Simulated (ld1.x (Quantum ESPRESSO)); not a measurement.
# Nd: an RRKJ potential and its near relatives

Aim: generate and test one potential in full, then change a few of its settings and see what happens to hardness, ghosts and transferability.

Program: ld1.x (Quantum ESPRESSO) 7.5. Reference atom: BP86, scalar-relativistic, spherical and spin-unpolarised. All values are calculated.

1 further run of the same task is left out (it didn't finish).

### Step 1. Starting point

The settings as typed:

```json
{
  "element": "neodymium (Nd, Z = 60)",
  "type": "norm-conserving RRKJ (Kleinman–Bylander form)",
  "frozen core": "[Kr] 4d10 4f3",
  "valence charge": "11",
  "reference configuration": "5s2 5p6 5d1 6s1.5 6p0.5",
  "partial waves": "5s (bound): rc 2.60 bohr; 5p (bound): rc 3.20 bohr; 5d (bound): rc 2.80 bohr",
  "occupied shells without a wave": "6p, 6s",
  "local potential": "the d channel",
  "core correction": "not asked for"
}
```

An earlier all-electron run gives the scale for the radii.

All-electron outer shells of the reference configuration (BP86, scalar-relativistic, ld1.x):

```
shell  level (eV)  outermost node (bohr)  outermost maximum (bohr)
   4d     -123.82                   0.29                      0.62
   5s      -44.41                   0.72                      1.31
   5p      -25.36                   0.77                      1.46
   4f       -7.62                      –                      0.65
   6s       -4.35                   1.73                      3.55
   5d       -3.53                   0.87                      2.08
   6p       -1.72                   2.06                      4.74
```

### Step 2. The first potential

The input, Nd.in:

```
 &input
   title='Nd', zed=60., rel=1, dft='BP', iswitch=3,
   config='[Xe] 4f3 5d1 6s1.5 6p0.5',
   nld=3, rlderiv=3.50, eminld=-5.0, emaxld=5.0, deld=0.02
 /
 &inputp
   pseudotype=2, tm=.false., rho0=0.02, lloc=2,
   nlcc=.false.,
   file_pseudopw='Nd.UPF', file_wfcaegen='ae.wfc', file_wfcncgen='nc.wfc', file_beta='beta', file_chi='chi'
 /
3
5S  1  0   2.00   0.00  2.60  2.60  0.0
5P  2  1   6.00   0.00  3.20  3.20  0.0
5D  3  2   1.00   0.00  2.80  2.80  0.0
 &test
   configts(1)='5s2 5p6 5d1 6s1.5 6p0.5'
 /
```

On the command line:

```
$ ld1.x < Nd.in > Nd.out
```

What the program wrote to Nd.out (without the banner and most projector matrices):

```text
     Program LD1 v.7.5
     --------------------------- All-electron run ----------------------------

     Nd
     scalar relativistic calculation

     atomic number is 60.00
     dft =BP   lsd =0 sic =0 latt =0  beta=0.20 tr2=1.0E-14
     Exchange-correlation= BP
                           (   1   1   1   1   0   0   0)
     mesh =1257 r(mesh) = 100.04854 a.u. xmin = -7.00 dx = 0.01250
     1 Ry =  13.60569312 eV, c = 137.03599908

     n l     nl                  e(Ry)          e(Ha)          e(eV)
     1 0     1S 1( 2.00)     -3191.1057     -1595.5529    -43417.2050
     2 0     2S 1( 2.00)      -516.5776      -258.2888     -7028.3963
     2 1     2P 1( 6.00)      -461.8290      -230.9145     -6283.5041
     3 0     3S 1( 2.00)      -112.5576       -56.2788     -1531.4236
     3 1     3P 1( 6.00)       -95.2935       -47.6468     -1296.5342
     4 0     4S 1( 2.00)       -22.8217       -11.4108      -310.5046
     4 1     4P 1( 6.00)       -17.1563        -8.5782      -233.4234
     3 2     3D 1(10.00)       -71.3402       -35.6701      -970.6331
     5 0     5S 1( 2.00)        -3.2642        -1.6321       -44.4117
     5 1     5P 1( 6.00)        -1.8637        -0.9319       -25.3576
     4 2     4D 1(10.00)        -9.1006        -4.5503      -123.8204
     4 3     4F 1( 3.00)        -0.5599        -0.2799        -7.6176
     5 2     5D 1( 1.00)        -0.2595        -0.1298        -3.5311
     6 0     6S 1( 1.50)        -0.3200        -0.1600        -4.3539
     6 1     6P 1( 0.50)        -0.1267        -0.0634        -1.7241

     final scf error:  3.1E-15 reached in  39 iterations

     Etot =  -19250.674408 Ry,   -9625.337204 Ha, -261918.768411 eV

     Ekin =   20490.147192 Ry,   10245.073596 Ha,  278782.654739 eV
     Encl =  -46724.538296 Ry,  -23362.269148 Ha, -635719.729366 eV
     Eh   =    7430.219371 Ry,    3715.109686 Ha,  101093.284602 eV
     Exc  =    -446.502676 Ry,    -223.251338 Ha,   -6074.978386 eV

     normalization and overlap integrals

     s(1S/1S) =  1.000000  <r> =   0.0236  <r2> =    0.0008  r(max) =   0.0151
     s(2S/2S) =  1.000000  <r> =   0.1010  <r2> =    0.0120  r(max) =   0.0857
     s(2P/2P) =  1.000000  <r> =   0.0888  <r2> =    0.0096  r(max) =   0.0693
     s(3S/3S) =  1.000000  <r> =   0.2663  <r2> =    0.0810  r(max) =   0.2449
     s(3P/3P) =  1.000000  <r> =   0.2645  <r2> =    0.0811  r(max) =   0.2389
     s(4S/4S) =  1.000000  <r> =   0.6063  <r2> =    0.4146  r(max) =   0.5659
     s(4P/4P) =  1.000000  <r> =   0.6415  <r2> =    0.4679  r(max) =   0.5875
     s(3D/3D) =  1.000000  <r> =   0.2418  <r2> =    0.0688  r(max) =   0.1956
     s(5S/5S) =  1.000000  <r> =   1.4472  <r2> =    2.3540  r(max) =   1.3076
     s(5P/5P) =  1.000000  <r> =   1.6830  <r2> =    3.2134  r(max) =   1.4632
     s(4D/4D) =  1.000000  <r> =   0.7032  <r2> =    0.5734  r(max) =   0.6176
     s(4F/4F) =  1.000000  <r> =   0.9988  <r2> =    1.3164  r(max) =   0.6493
     s(5D/5D) =  1.000000  <r> =   2.8384  <r2> =    9.7703  r(max) =   2.0764
     s(6S/6S) =  1.000000  <r> =   4.1580  <r2> =   19.5830  r(max) =   3.5543
     s(6P/6P) =  1.000000  <r> =   5.6295  <r2> =   36.1914  r(max) =   4.7382

     ------------------------ End of All-electron run ------------------------

     --------------------- Generating NC pseudopotential ---------------------

      Generating local pot.: lloc=2, matching radius rcloc =   2.8000

      Wfc   5S  rcut= 2.600  Estimated cut-off energy=        8.43 Ry
      Using 4 Bessel functions for this wfc, rho(0) = 0.020
      This function has    0 nodes for 0 < r <    2.600

      Wfc   5P  rcut= 3.176  Estimated cut-off energy=       18.60 Ry
      This function has    0 nodes for 0 < r <    3.176

       Warning: n=2, l=0 expected 1 nodes, found 2
       Setting wfc to zero for this iteration
       (This warning will only be printed once per wavefunction)

     ------------------- End of pseudopotential generation -------------------

     [... the all-electron block is printed once more ...]


     Computing logarithmic derivative in   3.48834
     Message from routine compute phi:
     negative determinant

      ld=  -0.188610 f2ae  0.079188 faenor  0.586059
     Message from routine run_pseudo:
     Warning: convergence not achieved
     Computing logarithmic derivative in   3.48834
     Computing the partial wave expansion
     R is outside the sphere for l=    0 j= 0.00
     R is outside the sphere for l=    1 j= 0.00
       no projector for channel:   2

     ---------------------- Testing the pseudopotential ----------------------

     Nd
     scalar relativistic calculation

     atomic number is 60.00   valence charge is 11.00
     dft =BP   lsd =0 sic =0 latt =0  beta=0.20 tr2=1.0E-14
     mesh =1257 r(mesh) = 100.04854 xmin = -7.00 dx = 0.01250

     n l     nl             e AE (Ry)        e PS (Ry)    De AE-PS (Ry)
     1 0     5S   1( 2.00)       -3.26420       -3.26420       -0.00000
     2 1     5P   1( 6.00)       -1.86375       -1.86375       -0.00000
     3 2     5D   1( 1.00)       -0.25953       -0.25953        0.00000
     2 0     6S   1( 1.50)       -0.32001       -0.32001        0.00000
     3 1     6P   1( 0.50)       -0.12672       -0.13692        0.01020  !

     eps = 8.9E-11  iter =201

     Etot =  -19250.674408 Ry,   -9625.337204 Ha, -261918.768411 eV
     Etotps =   -60.350746 Ry,     -30.175373 Ha,    -821.113735 eV

     Ekin =      15.886098 Ry,       7.943049 Ha,     216.141375 eV
     Encl =    -111.475347 Ry,     -55.737673 Ha,   -1516.699360 eV
     Ehrt =      44.197721 Ry,      22.098861 Ha,     601.340631 eV
     Ecxc =      -8.080897 Ry,      -4.040448 Ha,    -109.946201 eV
     Epseu=      -0.878322 Ry,      -0.439161 Ha,     -11.950180 eV

     ---------------------- End of pseudopotential test ----------------------
```

Wall time 18 s (1 thread, shared host). This counts the later configuration tests of the new file too.

Partial waves on a coarse radial grid (AE all-electron, PS pseudo):

```
r (bohr)    5p AE   5p PS    5d AE   5d PS
   0.160   0.2689  0.0258   0.1774  0.0017
   0.320  -0.0681  0.0996  -0.0721  0.0133
   0.480  -0.4588  0.2117  -0.2662  0.0425
   0.640  -0.3029  0.3477  -0.2344  0.0930
   0.800   0.0836  0.4905  -0.0811  0.1639
   0.960   0.4495  0.6234   0.1008  0.2495
   1.120   0.7059  0.7320   0.2660  0.3411
   1.280   0.8471  0.8065   0.3989  0.4291
   1.440   0.8960  0.8422   0.4972  0.5052
   1.600   0.8806  0.8398   0.5643  0.5641
   1.760   0.8253  0.8043   0.6055  0.6038
   1.920   0.7487  0.7440   0.6265  0.6254
   2.080   0.6635  0.6680   0.6323  0.6319
   2.240   0.5779  0.5853   0.6269  0.6269
   2.400   0.4969  0.5033   0.6136  0.6136
   2.560   0.4230  0.4270   0.5950  0.5950
   2.720   0.3573  0.3591   0.5728  0.5728
   2.880   0.2999  0.3005   0.5485  0.5485
   3.040   0.2506  0.2507   0.5231  0.5231
   3.200   0.2086  0.2086   0.4972  0.4972
   3.360   0.1731  0.1731   0.4713  0.4713
   3.520   0.1432  0.1432   0.4458  0.4458
   3.680   0.1182  0.1182   0.4208  0.4208
   3.840   0.0973  0.0973   0.3965  0.3965
   4.000   0.0800  0.0800   0.3731  0.3731
   4.160   0.0657  0.0657   0.3505  0.3505
```

### Step 3. Testing the new file in other configurations

The input, Nd.test.in:

```
 &input
   title='Nd', zed=60., rel=1, dft='BP', iswitch=2,
   config='[Xe] 4f3 5d1 6s1.5 6p0.5'
 /
 &test
   file_pseudo='Nd.UPF', nconf=8,
   configts(1)='5s2 5p6 5d1 6s1.5 6p0.5',
   configts(2)='5s2 5p6 5d1 6s2 6p0',
   configts(3)='5s2 5p6 5d1 6s1 6p0',
   configts(4)='5s2 5p6 5d1 6s0 6p0',
   configts(5)='5s2 5p6 5d1 6s0 6p1',
   configts(6)='5s2 5p6 5d1 6s0 6p2',
   configts(7)='5s2 5p6 5d0 6s2 6p0',
   configts(8)='5s2 5p6 5d2 6s0 6p0'
 /
```

On the command line:

```
$ ld1.x < Nd.test.in > Nd.test.out
```

Nd.test.out, the pseudopotential blocks, each with the warnings that came before it:

```text
     Warning: convergence not achieved
     Warning: n=1, l=0 expected 0 nodes, found 1
     Warning: n=2, l=0 expected 1 nodes, found 2
     Warning: n=2, l=1 expected 0 nodes, found 1
     ---------------------- Testing the pseudopotential ----------------------

     Nd
     scalar relativistic calculation

     atomic number is 60.00   valence charge is 11.00
     dft =BP   lsd =0 sic =0 latt =0  beta=0.20 tr2=1.0E-14
     mesh =1257 r(mesh) = 100.04854 xmin = -7.00 dx = 0.01250

     n l     nl             e AE (Ry)        e PS (Ry)    De AE-PS (Ry)
     1 0     5S   1( 2.00)       -3.26420       -3.85518        0.59098  !
     2 1     5P   1( 6.00)       -1.86375       -2.43521        0.57146  !
     3 2     5D   1( 1.00)       -0.25953       -0.13574       -0.12379  !
     2 0     6S   1( 1.50)       -0.32001       -0.32001        0.00000
     3 1     6P   1( 0.50)       -0.12672       -0.01726       -0.10946  !

     eps = 4.7E-07  iter =201

     Etot =  -19250.674409 Ry,   -9625.337204 Ha, -261918.768415 eV
     Etotps =   -59.791635 Ry,     -29.895818 Ha,    -813.506642 eV

     Ekin =      14.877181 Ry,       7.438591 Ha,     202.414359 eV
     Encl =    -105.255436 Ry,     -52.627718 Ha,   -1432.073168 eV
     Ehrt =      39.055590 Ry,      19.527795 Ha,     531.378375 eV
     Ecxc =      -7.592160 Ry,      -3.796080 Ha,    -103.296600 eV
     Epseu=      -0.876810 Ry,      -0.438405 Ha,     -11.929607 eV

     ---------------------- End of pseudopotential test ----------------------

     Warning: convergence not achieved
     Warning: n=3, l=2 expected 0 nodes, found 1
     ---------------------- Testing the pseudopotential ----------------------

     Nd
     scalar relativistic calculation

     atomic number is 60.00   valence charge is 11.00
     dft =BP   lsd =0 sic =0 latt =0  beta=0.20 tr2=1.0E-14
     mesh =1257 r(mesh) = 100.04854 xmin = -7.00 dx = 0.01250

     n l     nl             e AE (Ry)        e PS (Ry)    De AE-PS (Ry)
     1 0     5S   1( 2.00)       -3.21945      -10.26008        7.04063  !
     2 1     5P   1( 6.00)       -1.81955       -2.48121        0.66166  !
     3 2     5D   1( 1.00)       -0.22378       -0.00000       -0.22378  !
     2 0     6S   1( 2.00)       -0.29434       -0.29434        0.00000
     3 1     6P   1( 0.00)       -0.10461       -0.10461        0.00000

     eps = 7.3E-05  iter =201

     Etot =  -19250.770093 Ry,   -9625.385046 Ha, -261920.070265 eV
     Etotps =   -39.486136 Ry,     -19.743068 Ha,    -537.236247 eV
     dEtot_ae =      -0.095684 Ry
     dEtot_ps =      20.305499 Ry,   Delta E=     -20.401184 Ry

     Ekin =      -7.411265 Ry,      -3.705633 Ha,    -100.835403 eV
     Encl =     -33.560037 Ry,     -16.780019 Ha,    -456.607566 eV
     Ehrt =       3.978393 Ry,       1.989196 Ha,      54.128789 eV
     Ecxc =      -1.862496 Ry,      -0.931248 Ha,     -25.340545 eV
     Epseu=      -0.630730 Ry,      -0.315365 Ha,      -8.581522 eV

     ---------------------- End of pseudopotential test ----------------------

     Warning: convergence not achieved
     ---------------------- Testing the pseudopotential ----------------------

     Nd
     scalar relativistic calculation

     atomic number is 60.00   valence charge is 11.00
     dft =BP   lsd =0 sic =0 latt =0  beta=0.20 tr2=1.0E-14
     mesh =1257 r(mesh) = 100.04854 xmin = -7.00 dx = 0.01250

     n l     nl             e AE (Ry)        e PS (Ry)    De AE-PS (Ry)
     1 0     5S   1( 2.00)       -3.66789       -3.45387       -0.21401  !
     2 1     5P   1( 6.00)       -2.26676       -2.05300       -0.21376  !
     3 2     5D   1( 1.00)       -0.64142       -0.43230       -0.20912  !
     2 0     6S   1( 1.00)       -0.65868       -0.65868        0.00000
     3 1     6P   1( 0.00)       -0.41835       -0.24580       -0.17254  !

     eps = 9.9E-12  iter =201

     Etot =  -19250.297090 Ry,   -9625.148545 Ha, -261913.634727 eV
     Etotps =   -60.432065 Ry,     -30.216032 Ha,    -822.220125 eV
     dEtot_ae =       0.377319 Ry
     dEtot_ps =      -0.640429 Ry,   Delta E=       1.017748 Ry

     Ekin =      15.614313 Ry,       7.807156 Ha,     212.443549 eV
     Encl =    -109.624331 Ry,     -54.812165 Ha,   -1491.515003 eV
     Ehrt =      42.456157 Ry,      21.228079 Ha,     577.645447 eV
     Ecxc =      -7.999370 Ry,      -3.999685 Ha,    -108.836979 eV
     Epseu=      -0.878834 Ry,      -0.439417 Ha,     -11.957140 eV

     ---------------------- End of pseudopotential test ----------------------

     Warning: convergence not achieved
     ---------------------- Testing the pseudopotential ----------------------

     Nd
     scalar relativistic calculation

     atomic number is 60.00   valence charge is 11.00
     dft =BP   lsd =0 sic =0 latt =0  beta=0.20 tr2=1.0E-14
     mesh =1257 r(mesh) = 100.04854 xmin = -7.00 dx = 0.01250

     n l     nl             e AE (Ry)        e PS (Ry)    De AE-PS (Ry)
     1 0     5S   1( 2.00)       -4.18522       -3.45387       -0.73135  !
     2 1     5P   1( 6.00)       -2.78060       -2.05300       -0.72759  !
     3 2     5D   1( 1.00)       -1.10993       -0.43230       -0.67763  !
     2 0     6S   1( 0.00)       -1.03619       -1.03619        0.00000
     3 1     6P   1( 0.00)       -0.74159       -0.24580       -0.49578  !

     eps = 7.6E-10  iter =201

     Etot =  -19249.447244 Ry,   -9624.723622 Ha, -261902.071995 eV
     Etotps =   -59.773387 Ry,     -29.886693 Ha,    -813.258356 eV
     dEtot_ae =       1.227164 Ry
     dEtot_ps =       0.018249 Ry,   Delta E=       1.208916 Ry

     Ekin =      16.272991 Ry,       8.136495 Ha,     221.405318 eV
     Encl =    -109.624331 Ry,     -54.812165 Ha,   -1491.515003 eV
     Ehrt =      42.456157 Ry,      21.228079 Ha,     577.645447 eV
     Ecxc =      -7.999370 Ry,      -3.999685 Ha,    -108.836979 eV
     Epseu=      -0.878834 Ry,      -0.439417 Ha,     -11.957140 eV

     ---------------------- End of pseudopotential test ----------------------

     Warning: convergence not achieved
     ---------------------- Testing the pseudopotential ----------------------

     Nd
     scalar relativistic calculation

     atomic number is 60.00   valence charge is 11.00
     dft =BP   lsd =0 sic =0 latt =0  beta=0.20 tr2=1.0E-14
     mesh =1257 r(mesh) = 100.04854 xmin = -7.00 dx = 0.01250

     n l     nl             e AE (Ry)        e PS (Ry)    De AE-PS (Ry)
     1 0     5S   1( 2.00)       -3.75131       -3.10629       -0.64502  !
     2 1     5P   1( 6.00)       -2.34826       -1.70588       -0.64238  !
     3 2     5D   1( 1.00)       -0.70578       -0.10944       -0.59634  !
     2 0     6S   1( 0.00)       -0.70369       -0.70369        0.00000
     3 1     6P   1( 1.00)       -0.46281       -0.02178       -0.44103  !

     eps = 2.7E-11  iter =201

     Etot =  -19250.057005 Ry,   -9625.028503 Ha, -261910.368216 eV
     Etotps =   -59.909779 Ry,     -29.954890 Ha,    -815.114071 eV
     dEtot_ae =       0.617403 Ry
     dEtot_ps =      -0.118144 Ry,   Delta E=       0.735547 Ry

     Ekin =      16.414311 Ry,       8.207155 Ha,     223.328077 eV
     Encl =    -113.004315 Ry,     -56.502157 Ha,   -1537.502031 eV
     Ehrt =      45.720176 Ry,      22.860088 Ha,     622.054687 eV
     Ecxc =      -8.161928 Ry,      -4.080964 Ha,    -111.048686 eV
     Epseu=      -0.878023 Ry,      -0.439012 Ha,     -11.946118 eV

     ---------------------- End of pseudopotential test ----------------------

     Warning: convergence not achieved
     ---------------------- Testing the pseudopotential ----------------------

     Nd
     scalar relativistic calculation

     atomic number is 60.00   valence charge is 11.00
     dft =BP   lsd =0 sic =0 latt =0  beta=0.20 tr2=1.0E-14
     mesh =1257 r(mesh) = 100.04854 xmin = -7.00 dx = 0.01250

     n l     nl             e AE (Ry)        e PS (Ry)    De AE-PS (Ry)
     1 0     5S   1( 2.00)       -3.38840       -0.00151       -3.38689  !
     2 1     5P   1( 6.00)       -1.98585       -0.00001       -1.98585  !
     3 2     5D   1( 1.00)       -0.35623       -0.00000       -0.35623  !
     2 0     6S   1( 0.00)       -0.38523       -0.38523        0.00000
     3 1     6P   1( 2.00)       -0.17827       -0.00000       -0.17827  !

     eps = 6.6E+01  iter =201

     Etot =  -19250.374235 Ry,   -9625.187118 Ha, -261914.684350 eV
     Etotps =    -0.175824 Ry,      -0.087912 Ha,      -2.392214 eV
     dEtot_ae =       0.300173 Ry
     dEtot_ps =      59.615811 Ry,   Delta E=     -59.315638 Ry

     Ekin =       6.628946 Ry,       3.314473 Ha,      90.191399 eV
     Encl =      -6.656011 Ry,      -3.328006 Ha,     -90.559644 eV
     Ehrt =       0.236230 Ry,       0.118115 Ha,       3.214066 eV
     Ecxc =      -0.384988 Ry,      -0.192494 Ha,      -5.238035 eV

     ---------------------- End of pseudopotential test ----------------------

     BEWARE! Errors in PS-KS equations
     ---------------------- Testing the pseudopotential ----------------------

     Nd
     scalar relativistic calculation

     atomic number is 60.00   valence charge is 11.00
     dft =BP   lsd =0 sic =0 latt =0  beta=0.20 tr2=1.0E-14
     mesh =1257 r(mesh) = 100.04854 xmin = -7.00 dx = 0.01250

     n l     nl             e AE (Ry)        e PS (Ry)    De AE-PS (Ry)
     1 0     5S   1( 2.00)       -3.83283       -5.51363        1.68081  !
     2 1     5P   1( 6.00)       -2.41956       -1.91889       -0.50067  !
     3 2     5D   1( 0.00)       -0.74931       -0.74931        0.00000
     2 0     6S   1( 2.00)       -0.72440       -0.72440        0.00000
     3 1     6P   1( 0.00)       -0.46579       -0.46579        0.00000

     eps = 3.6E-17  iter = 19

     Etot =  -19250.293793 Ry,   -9625.146897 Ha, -261913.589877 eV
     Etotps =   -23.989373 Ry,     -11.994686 Ha,    -326.392047 eV
     dEtot_ae =       0.380616 Ry
     dEtot_ps =      35.802262 Ry,   Delta E=     -35.421647 Ry

     Ekin =     -23.989373 Ry,     -11.994686 Ha,    -326.392047 eV
     Encl =       0.000000 Ry,       0.000000 Ha,       0.000000 eV
     Ehrt =       0.000000 Ry,       0.000000 Ha,       0.000000 eV
     Ecxc =       0.000000 Ry,       0.000000 Ha,       0.000000 eV

     ---------------------- End of pseudopotential test ----------------------

     Warning: convergence not achieved
     ---------------------- Testing the pseudopotential ----------------------

     Nd
     scalar relativistic calculation

     atomic number is 60.00   valence charge is 11.00
     dft =BP   lsd =0 sic =0 latt =0  beta=0.20 tr2=1.0E-14
     mesh =1257 r(mesh) = 100.04854 xmin = -7.00 dx = 0.01250

     n l     nl             e AE (Ry)        e PS (Ry)    De AE-PS (Ry)
     1 0     5S   1( 2.00)       -3.51499       -2.78670       -0.72829  !
     2 1     5P   1( 6.00)       -2.12407       -1.40224       -0.72184  !
     3 2     5D   1( 2.00)       -0.53947       -0.00000       -0.53947  !
     2 0     6S   1( 0.00)       -0.58927       -0.58927        0.00000
     3 1     6P   1( 0.00)       -0.36349       -0.10905       -0.25444  !

     eps = 1.5E-09  iter =201

     Etot =  -19250.262693 Ry,   -9625.131346 Ha, -261913.166737 eV
     Etotps =   -60.154198 Ry,     -30.077099 Ha,    -818.439564 eV
     dEtot_ae =       0.411716 Ry
     dEtot_ps =      -0.362563 Ry,   Delta E=       0.774279 Ry

     Ekin =      17.069918 Ry,       8.534959 Ha,     232.248062 eV
     Encl =    -116.477481 Ry,     -58.238740 Ha,   -1584.756859 eV
     Ehrt =      48.673242 Ry,      24.336621 Ha,     662.233195 eV
     Ecxc =      -8.540110 Ry,      -4.270055 Ha,    -116.194120 eV
     Epseu=      -0.879767 Ry,      -0.439884 Ha,     -11.969842 eV

     ---------------------- End of pseudopotential test ----------------------
```

7 tests gave no usable energy difference (5s2 5p6 5d1 6s2 6p0; 5s2 5p6 5d1 6s1 6p0; 5s2 5p6 5d1 6s0 6p0; 5s2 5p6 5d1 6s0 6p1; others).

(Part 1 of 2 ends here.)
